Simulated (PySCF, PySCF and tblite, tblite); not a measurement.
# C₆H₅NO: conformers and averaged spectra, part 2 of 2

PySCF and tblite. Atoms count from 0. Earlier steps stand in the parts before.

### 10 Couplings, conformer 2: B3LYP/pcSseg-1+pcJ-1

The job: settings as JSON, then the geometry in Å.

```
{"job": {"xc": "B3LYP", "basis": {"default": "pcSseg-1", "H": "pcJ-1"}, "nuclei": ["H", "F", "P", "Si", "B"], "kind": "j"}, "charge": 0, "multiplicity": 1}
O      2.981205    -0.560171     0.645239
C      2.217404     0.110076    -0.000807
C      0.746489    -0.042997     0.019442
C     -0.076331     0.775934    -0.755691
C     -1.452334     0.585905    -0.695775
C     -1.942035    -0.418485     0.140509
N     -1.167489    -1.207936     0.885350
C      0.143732    -1.021986     0.823208
H      2.589035     0.918661    -0.682968
H      0.361987     1.549583    -1.394131
H     -2.138884     1.199889    -1.281850
H     -3.021926    -0.593551     0.210726
H      0.782347    -1.670095     1.433736
```

Log:

```text
coarse grid: 11768 points
cycle   1  E = -361.3687765210  dE =  1.418e+00  |g| = 8.345e-01  |ddm| = 3.425e+00
cycle   2  E = -360.7623569184  dE =  6.064e-01  |g| = 1.903e+00  |ddm| = 3.802e+00
cycle   3  E = -361.5031027162  dE = -7.407e-01  |g| = 1.609e-01  |ddm| = 3.100e+00
cycle   4  E = -361.5073924936  dE = -4.290e-03  |g| = 9.947e-02  |ddm| = 2.619e-01
cycle   5  E = -361.5096712898  dE = -2.279e-03  |g| = 2.438e-02  |ddm| = 1.034e-01
cycle   6  E = -361.5098065333  dE = -1.352e-04  |g| = 9.116e-03  |ddm| = 2.947e-02
cycle   7  E = -361.5098254589  dE = -1.893e-05  |g| = 3.449e-03  |ddm| = 1.078e-02
cycle   8  E = -361.5098279656  dE = -2.507e-06  |g| = 1.003e-03  |ddm| = 4.091e-03
final grid: 116312 points
cycle   9  E = -361.5820955404  dE = -2.448e-05  |g| = 6.347e-03  |ddm| = 2.246e-02
cycle  10  E = -361.5820747374  dE =  2.080e-05  |g| = 1.213e-02  |ddm| = 1.730e-02
cycle  11  E = -361.5821037768  dE = -2.904e-05  |g| = 1.984e-03  |ddm| = 1.300e-02
cycle  12  E = -361.5821045787  dE = -8.020e-07  |g| = 2.165e-04  |ddm| = 2.063e-03
cycle  13  E = -361.5821045845  dE = -5.803e-09  |g| = 1.589e-04  |ddm| = 4.074e-04
cycle  14  E = -361.5821045905  dE = -5.982e-09  |g| = 4.436e-05  |ddm| = 1.987e-04
cycle  15  E = -361.5821045910  dE = -4.553e-10  |g| = 1.158e-05  |ddm| = 5.319e-05
converged SCF energy = -361.5821045910

Indirect spin-spin couplings (Hz)
  i      j    bonds     total        FC       PSO       DSO        SD
  8 H    9 H    4      0.298    -0.017    -1.456     1.771         -
  8 H   10 H    5     -0.190    -0.074     0.649    -0.765         -
  8 H   11 H    6     -0.236    -0.038     0.956    -1.155         -
  8 H   12 H    4     -0.785    -0.497     1.453    -1.740         -
  9 H   10 H    3      8.505     8.736     0.232    -0.463         -
  9 H   11 H    4      1.420     1.730     1.529    -1.838         -
  9 H   12 H    4      1.898     2.220     1.576    -1.899         -
 10 H   11 H    3      5.494     5.686     0.223    -0.415         -
 10 H   12 H    5      0.755     1.078     1.548    -1.870         -
 11 H   12 H    4     -1.083    -0.726     1.615    -1.972         -
```

It took 16 s on 1 thread of Arm Neoverse V2, shared host; peak memory 0.86 GiB.

In short: HOMO -7.29 eV, LUMO -2.38 eV; dipole 4.02 D.

### 11 Excited states, conformer 1: CAM-B3LYP/def2-SVPD in chloroform

The job: settings as JSON, then the geometry in Å.

```
{"job": {"xc": "CAM-B3LYP", "basis": "def2-SVPD", "nstates": 8, "ntriplets": 0, "solvent": "chloroform", "kind": "uv"}, "charge": 0, "multiplicity": 1}
O      2.719114    -1.285504     0.303169
C      2.202624    -0.253248    -0.043282
C      0.746431    -0.001675    -0.003667
C     -0.137300    -0.985691     0.452539
C     -1.493679    -0.697220     0.468346
C     -1.909820     0.563773     0.027371
N     -1.079564     1.507561    -0.408599
C      0.218255     1.223944    -0.421226
H      2.815135     0.601678    -0.427903
H      0.265958    -1.947091     0.780929
H     -2.227184    -1.428403     0.814215
H     -2.976015     0.818994     0.028964
H      0.891645     2.011819    -0.783731
```

Log:

```text
coarse grid: 11768 points
cycle   1  E = -360.9834528578  dE =  1.610e+00  |g| = 7.854e-01  |ddm| = 1.041e+01
cycle   2  E = -360.7921122397  dE =  1.913e-01  |g| = 1.314e+00  |ddm| = 5.455e+00
cycle   3  E = -361.1165956106  dE = -3.245e-01  |g| = 6.565e-02  |ddm| = 2.680e+00
cycle   4  E = -361.1172453537  dE = -6.497e-04  |g| = 4.851e-02  |ddm| = 4.418e-01
cycle   5  E = -361.1177697396  dE = -5.244e-04  |g| = 1.001e-02  |ddm| = 2.918e-01
cycle   6  E = -361.1177939437  dE = -2.420e-05  |g| = 4.150e-03  |ddm| = 4.320e-02
cycle   7  E = -361.1177988118  dE = -4.868e-06  |g| = 1.440e-03  |ddm| = 3.445e-02
final grid: 116312 points
cycle   8  E = -361.1910105785  dE = -2.850e-05  |g| = 3.206e-03  |ddm| = 1.269e-01
cycle   9  E = -361.1910097857  dE =  7.928e-07  |g| = 4.140e-03  |ddm| = 1.692e-02
cycle  10  E = -361.1910132029  dE = -3.417e-06  |g| = 6.177e-04  |ddm| = 9.019e-03
cycle  11  E = -361.1910132836  dE = -8.067e-08  |g| = 1.819e-04  |ddm| = 1.583e-03
cycle  12  E = -361.1910132934  dE = -9.855e-09  |g| = 6.055e-05  |ddm| = 7.691e-04
cycle  13  E = -361.1910132947  dE = -1.298e-09  |g| = 2.108e-05  |ddm| = 3.394e-04
cycle  14  E = -361.1910132949  dE = -2.115e-10  |g| = 1.019e-05  |ddm| = 1.150e-04
converged SCF energy = -361.1910132949

Static polarisability (au): isotropic 98.962, principal 54.430 106.761 135.695

Singlet excitations
state   eV       nm        f      main configurations
  1   3.9213    316.2   0.00007   H->L 0.64, H-2->L 0.25
  2   4.7548    260.8   0.00148   H-2->L 0.62, H->L 0.29
  3   5.1325    241.6   0.22279   H-1->L 0.77, H-1->L+1 0.09
  4   5.2743    235.1   0.00406   H->L+1 0.73, H-2->L+1 0.25
  5   5.6047    221.2   0.17934   H-3->L 0.62, H-1->L+1 0.20, H-1->L 0.15
  6   6.5375    189.7   0.34209   H-1->L+1 0.67, H-3->L 0.27
  7   6.6126    187.5   0.00055   H-2->L+1 0.71, H->L+1 0.24
  8   7.0379    176.2   0.46166   H-3->L+1 0.83
```

It took 36 s on 1 thread of Arm Neoverse V2, shared host; peak memory 1 GiB.

In short: HOMO -9.15 eV, LUMO -1.12 eV; dipole 2.00 D; S1 3.92 eV.

### 12 Excited states, conformer 2: CAM-B3LYP/def2-SVPD in chloroform

The job: settings as JSON, then the geometry in Å.

```
{"job": {"xc": "CAM-B3LYP", "basis": "def2-SVPD", "nstates": 8, "ntriplets": 0, "solvent": "chloroform", "kind": "uv"}, "charge": 0, "multiplicity": 1}
O      2.981205    -0.560171     0.645239
C      2.217404     0.110076    -0.000807
C      0.746489    -0.042997     0.019442
C     -0.076331     0.775934    -0.755691
C     -1.452334     0.585905    -0.695775
C     -1.942035    -0.418485     0.140509
N     -1.167489    -1.207936     0.885350
C      0.143732    -1.021986     0.823208
H      2.589035     0.918661    -0.682968
H      0.361987     1.549583    -1.394131
H     -2.138884     1.199889    -1.281850
H     -3.021926    -0.593551     0.210726
H      0.782347    -1.670095     1.433736
```

Log:

```text
coarse grid: 11768 points
cycle   1  E = -360.9829405757  dE =  1.609e+00  |g| = 7.848e-01  |ddm| = 1.048e+01
cycle   2  E = -360.7925682482  dE =  1.904e-01  |g| = 1.312e+00  |ddm| = 5.338e+00
cycle   3  E = -361.1159604982  dE = -3.234e-01  |g| = 6.665e-02  |ddm| = 2.816e+00
cycle   4  E = -361.1166433630  dE = -6.829e-04  |g| = 4.812e-02  |ddm| = 3.982e-01
cycle   5  E = -361.1171722600  dE = -5.289e-04  |g| = 9.280e-03  |ddm| = 2.581e-01
cycle   6  E = -361.1171942199  dE = -2.196e-05  |g| = 3.745e-03  |ddm| = 3.813e-02
cycle   7  E = -361.1171981726  dE = -3.953e-06  |g| = 1.465e-03  |ddm| = 3.240e-02
final grid: 116312 points
cycle   8  E = -361.1902198174  dE = -2.766e-05  |g| = 3.241e-03  |ddm| = 1.155e-01
cycle   9  E = -361.1902186872  dE =  1.130e-06  |g| = 4.350e-03  |ddm| = 1.704e-02
cycle  10  E = -361.1902224560  dE = -3.769e-06  |g| = 5.783e-04  |ddm| = 1.002e-02
cycle  11  E = -361.1902225292  dE = -7.326e-08  |g| = 1.729e-04  |ddm| = 1.463e-03
cycle  12  E = -361.1902225384  dE = -9.186e-09  |g| = 6.056e-05  |ddm| = 7.836e-04
cycle  13  E = -361.1902225397  dE = -1.287e-09  |g| = 2.053e-05  |ddm| = 3.555e-04
cycle  14  E = -361.1902225399  dE = -2.184e-10  |g| = 9.670e-06  |ddm| = 1.128e-04
converged SCF energy = -361.1902225399

Static polarisability (au): isotropic 98.792, principal 54.456 105.767 136.153

Singlet excitations
state   eV       nm        f      main configurations
  1   3.8846    319.2   0.00014   H->L 0.69, H-2->L 0.21
  2   4.7655    260.2   0.00035   H-2->L 0.66, H->L 0.25, H->L+3 0.08
  3   5.1179    242.3   0.00515   H->L+1 0.78, H-2->L+1 0.19
  4   5.1877    239.0   0.20519   H-1->L 0.76, H-1->L+1 0.11
  5   5.5028    225.3   0.12533   H-3->L 0.44, H-1->L+1 0.35, H-1->L 0.19
  6   6.5142    190.3   0.55401   H-1->L+1 0.51, H-3->L 0.45
  7   6.6033    187.8   0.00045   H-2->L+1 0.78, H->L+1 0.19
  8   7.0431    176.0   0.30106   H-3->L+1 0.84
```

Run time: 32 s. Hardware: 1 thread of Arm Neoverse V2, shared host; peak memory 1 GiB.

This run: HOMO -9.04 eV, LUMO -1.08 eV; dipole 5.31 D; S1 3.88 eV.

### 13 The ensemble: properties at PBE0/pcSseg-1 in chloroform

The job: settings as JSON, then the geometry in Å.

```
{"job": {"study": "conf", "smiles": "O=Cc1cccnc1", "search": {"seed": 7542, "n_embed": 90, "ff_keep": 14, "window": 3.0, "nmax": 8, "temps": [220, 260, 298.15, 340, 380], "t_ref": 298.15, "order": 0.001, "geom": true}, "level": {"nmr": {"xc": "PBE0", "basis": "pcSseg-1", "solvent": "chloroform"}, "sp": {"xc": "PBE0", "basis": "def2-TZVP", "solvent": "chloroform"}, "j": {"xc": "B3LYP", "basis": {"default": "pcSseg-1", "H": "pcJ-1"}, "nuclei": ["H", "F", "P", "Si", "B"], "top": 4}, "uv": {"xc": "CAM-B3LYP", "basis": "def2-SVPD", "nstates": 8, "ntriplets": 0, "top": 4, "solvent": "chloroform"}}, "kind": "conf"}, "charge": 0, "multiplicity": 1}
O      2.719114    -1.285504     0.303169
C      2.202624    -0.253248    -0.043282
C      0.746431    -0.001675    -0.003667
C     -0.137300    -0.985691     0.452539
C     -1.493679    -0.697220     0.468346
C     -1.909820     0.563773     0.027371
N     -1.079564     1.507561    -0.408599
C      0.218255     1.223944    -0.421226
H      2.815135     0.601678    -0.427903
H      0.265958    -1.947091     0.780929
H     -2.227184    -1.428403     0.814215
H     -2.976015     0.818994     0.028964
H      0.891645     2.011819    -0.783731
```

Log:

```text
conformer  sym    E(xTB)   E(DFT)   G(298.15 K)  weight  dipole/D
    1     Cs      0.000    0.000    0.000   0.6841    1.984
    2     Cs      0.265    0.497    0.458   0.3159    5.050

mean shielding (ppm) by class
class atoms           220 K      260 K   298.15 K      340 K      380 K
  0 O  0           -304.296   -304.242   -304.202   -304.167    -304.14
  1 C  1            -13.111    -13.138    -13.158    -13.176    -13.189
  2 C  2             50.249      50.28     50.303     50.323     50.338
  3 C  3             41.529     41.317     41.159     41.022     40.915
  4 C  4             54.431     54.426     54.422     54.418     54.415
  5 C  5             22.387     22.391     22.394     22.397     22.399
  6 N  6            -84.439    -84.468    -84.491     -84.51    -84.525
  7 C  7             24.509     24.712     24.864     24.996     25.098
  8 H  8             21.219     21.219      21.22      21.22      21.22
  9 H  9             22.736     22.748     22.757     22.764      22.77
 10 H  10            23.495     23.495     23.495     23.495     23.494
 11 H  11            22.196     22.196     22.196     22.196     22.196
 12 H  12            22.058     22.047      22.04     22.033     22.027
```

The search (ETKDG and KDG, MMFF94s, GFN2-xTB) embedded 90 structures, kept 2 distinct ones after the force field and 2 after xTB; 2 were carried on (window 3.0 kcal/mol at the search's own energies). Energies: PBE0/def2-TZVP in chloroform with D3(BJ).

Conformer by conformer (298 K):

| no. | group | mirror pair | ΔE xTB | ΔE DFT | ΔG | weight (%) | μ (D) | O0–C1–C2–C3 (°) | A, B, C (GHz) |
| --- | --- | --- | --- | --- | --- | --- | --- | --- | --- |
| 1 | Cs | no | 0.00 | 0.00 | 0.00 | 68.4 | 1.98 | 0 | 5.44, 1.59, 1.23 |
| 2 | Cs | no | 0.27 | 0.50 | 0.46 | 31.6 | 5.05 | 180 | 5.37, 1.60, 1.23 |

Energies in kcal/mol. ΔG holds xTB vibrations and rotation, symmetry numbers and mirror pairs.

Weights (%) by temperature:

| no. | 220 K | 260 K | 298 K | 340 K | 380 K |
| --- | --- | --- | --- | --- | --- |
| 1 | 74.0 | 70.8 | 68.4 | 66.3 | 64.7 |
| 2 | 26.0 | 29.2 | 31.6 | 33.7 | 35.3 |

How the weights hang on the way they are made:

| scheme | 1 | 2 | mean μ (D) |
| --- | --- | --- | --- |
| DFT free energy | 68 | 32 | 2.95 |
| DFT energy, symmetry counted | 70 | 30 | 2.91 |
| DFT energy alone | 70 | 30 | 2.91 |
| xTB energy, symmetry counted | 61 | 39 | 3.18 |
| xTB free energy | 59 | 41 | 3.23 |
| lowest conformer only | 100 | 0 | 1.98 |
| equal weights | 50 | 50 | 3.52 |

Shifts against references run at the same level (¹³C TMS 185.2, ¹⁷O H2O 341.0, ¹H TMS 31.25, ¹⁵N NH3 267.8 ppm of shielding), by class of atoms, at 298 K:

| atoms | environment | no. 1 | no. 2 | average |
| --- | --- | --- | --- | --- |
| C1 | aldehyde carbonyl carbon | 198.1 | 198.9 | 198.3 |
| C5 | aromatic CH next to a ring nitrogen | 162.8 | 162.7 | 162.8 |
| C7 | aromatic CH next to a ring nitrogen | 162.3 | 156.0 | 160.3 |
| C3 | aromatic CH | 141.9 | 148.5 | 144.0 |
| C2 | substituted aromatic carbon | 135.2 | 134.2 | 134.9 |
| C4 | aromatic CH | 130.7 | 130.9 | 130.7 |
| H8 | hydrogen on an aldehyde carbonyl carbon | 10.03 | 10.02 | 10.03 |
| H12 | hydrogen on an aromatic CH next to a ring nitrogen | 9.10 | 9.43 | 9.21 |
| H11 | hydrogen on an aromatic CH next to a ring nitrogen | 9.05 | 9.05 | 9.05 |
| H9 | hydrogen on an aromatic CH | 8.61 | 8.24 | 8.49 |
| H10 | hydrogen on an aromatic CH | 7.75 | 7.76 | 7.75 |
| O0 | aldehyde oxygen | 645.7 | 644.0 | 645.2 |
| N6 | pyridine-type ring nitrogen | 352.0 | 352.9 | 352.3 |

Couplings (Hz, B3LYP/pcSseg-1+pcJ-1; one pair named for each class, the eight largest averages at most for each number of bonds), from conformers that hold 100 % of the weight:

| pair | bonds | no. 1 | no. 2 | average |
| --- | --- | --- | --- | --- |
| H9–H10 | 3 | 8.8 | 8.5 | 8.7 |
| H10–H11 | 3 | 5.3 | 5.5 | 5.4 |
| H9–H12 | 4 | 1.9 | 1.9 | 1.9 |
| H9–H11 | 4 | 1.6 | 1.4 | 1.5 |
| H11–H12 | 4 | -1.1 | -1.1 | -1.1 |

Effective distances for nuclear Overhauser effects, ⟨r⁻⁶⟩^(−1/6) as a mean over all pairs of two classes, so longer than the nearest pair where a class holds remote atoms (Å): H10···H11 2.50; H9···H10 2.54; H8···H12 2.56; H8···H9 2.87.

Lowest and brightest singlet by conformer (CAM-B3LYP/def2-SVPD in chloroform): no. 1 3.92 and 7.04 eV; no. 2 3.88 and 6.51 eV.

### 14 What came out

The summary covers parts 1 to 2.

| quantity | value |
| --- | --- |
| conformers | 2; the first in weight is no. 1 (Cs), 68 % at 298 K |
| root-mean-square dipole | 3.28 D |
| averaged ¹³C shifts (PBE0/pcSseg-1 in chloroform) | 198.3, 162.8, 160.3, 144.0, 134.9, 130.7 ppm |
| averaged ¹H shifts (PBE0/pcSseg-1 in chloroform) | 10.03, 9.21, 9.05, 8.49, 7.75 ppm |

What this shows: At 298 K conformer 1 holds 68 % of the ensemble (74 % at 220 K, 65 % at 380 K). Among conformers over 5 %, C3 differs by 6.6 ppm, while the average moves by 0.6 ppm from 220 to 380 K.
